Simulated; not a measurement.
# SnH: a trial structure relaxed

Aim: relax a trial structure of SnH and see where it ends.

Computed with an electronic-structure code (DFT PBE, scalar-relativistic, plane waves, PAW, unless a step's input says otherwise).

1 further run of the same task is left out (it didn't finish).

## 1. Starting point

It takes space group P6_3/mmc (No. 194, hexagonal). Conventional cell: a = 3.886 Å, b = 3.886 Å, c = 5.457 Å, α = 90.00°, β = 90.00°, γ = 120.00°. Sn (site symmetry -6m2) has 6 H at 2.63 Å as nearest neighbours. Around H (site symmetry -3m) lie 6 Sn at 2.63 Å.

Coordinates:

```
Sn H
1.0
     3.88584    0.00000    0.00000
    -1.94292    3.36524    0.00000
     0.00000    0.00000    5.45711
Sn H
2 2
Direct
  0.33333 0.66667 0.25000
  0.66667 0.33333 0.75000
  0.00000 0.00000 0.00000
  0.00000 0.00000 0.50000
```

Recipe of the guess: species swapped into a database cell of MnSb (P6_3/mmc, No. 194), with H on the Mn sites and Sn on the Sb sites. The dimensions are guesses.

## 2. The guess as it stands, on a coarse mesh

File input.yaml:

```yaml
crystal:
  lattice:
    - [3.88583867, 0.0, 0.0]
    - [-1.94291934, 3.36523501, 0.0]
    - [0.0, 0.0, 5.45711313]
  atoms:
    - { symbol: Sn, position: [0.33333333, 0.66666667, 0.25] }
    - { symbol: Sn, position: [0.66666667, 0.33333333, 0.75] }
    - { symbol: H, position: [0.0, 0.0, 0.0] }
    - { symbol: H, position: [0.0, 0.0, 0.5] }
basis:
  ecutwfc: 420
kpoints:
  mp_grid: { grid: [6, 6, 4] }
hamiltonian:
  xc: pbe
scf:
  occupations: { method: gaussian, width: 0.1 }
  lower_state_search: "off"
output:
  forces: true
  stress: true
  eigenvalues: true
```

Started as:

```
> dft run input.yaml --threads 1 --pin off --max-ram 2560MiB --backend cpu --events-out ev --progress --plain --runs-dir out
```

What it wrote (excerpt; [...] marks lines left out):

```text
Warning: RAYON_NUM_THREADS=1 ignored (pool sized by the plan → 1); use --threads N
[...]
Pseudopotentials: kind: paw
Pseudopotential: Sn, paw, valence charge 14, recommended cutoff 420 eV (normal), Sn.paw
Pseudopotential: H, paw, valence charge 1, recommended cutoff 420 eV (normal), H.paw
Functional definition: PBE
[...]
Crystal: 4 atoms, lattice volume = 71.361 Å³
Basis set: ecut = 420 eV, 1423 PW (Γ), exchange–correlation on 54×54×80 points (8 copies of the dense FFT grid, shifted against one another)
Bands: 19, of which v1, the nominal top of the filled ones, is band 15 counted from 1 (14 counted from 0)
Symmetry: 24 space group operations
Space group: P63/mmc (ITA 194), of the structure as read, at distance tolerance 4.1e-5 Å
[...]
Entropy (-TS):   -0.020867 eV (-5.217 meV/atom)
Fermi energy:    7.936832 eV
[...]
--- Forces (eV/Å), atoms counted from 1 ---
  atom   1  Sn     0.00000000    -0.00000000     0.00000000
  atom   2  Sn    -0.00000000     0.00000000     0.00000000
  atom   3  H      0.00000000    -0.00000000    -0.00000000
  atom   4  H      0.00000000     0.00000000     0.00000000
[...]
--- Stress (GPa, compression-positive) ---
       -6.113678       0.000000       0.000000
        0.000000      -6.113678       0.000000
        0.000000       0.000000      -2.275402
  P = ⅓ Tr σ = -4.8343 GPa (-48.343 kbar)
--- Band table (eV; the first three rows and the last of 21) ---
  k-point 0: bands = ["-13.6826", "-13.6826", "-13.6782", "-13.6716", "-13.6716", "-13.6654", "-13.6654", "-13.6583", "-13.6088", "-13.6088", "-2.4606", "2.3179", "2.8434", "8.6666", "10.7350", "10.7350", "11.6527", "12.1122", "12.1122"]
[...]
```

Run time: 0.89 s. Hardware: 1 thread of Intel Xeon 6975P-C (Granite Rapids), shared host; peak memory 0.38 GiB.

From the probe: pressure -4.8 GPa, largest force 0.00 eV/Å, gap on this mesh none (metal). A guess like this is first relaxed loosely on the coarse mesh.

[end of part 1 of 3]
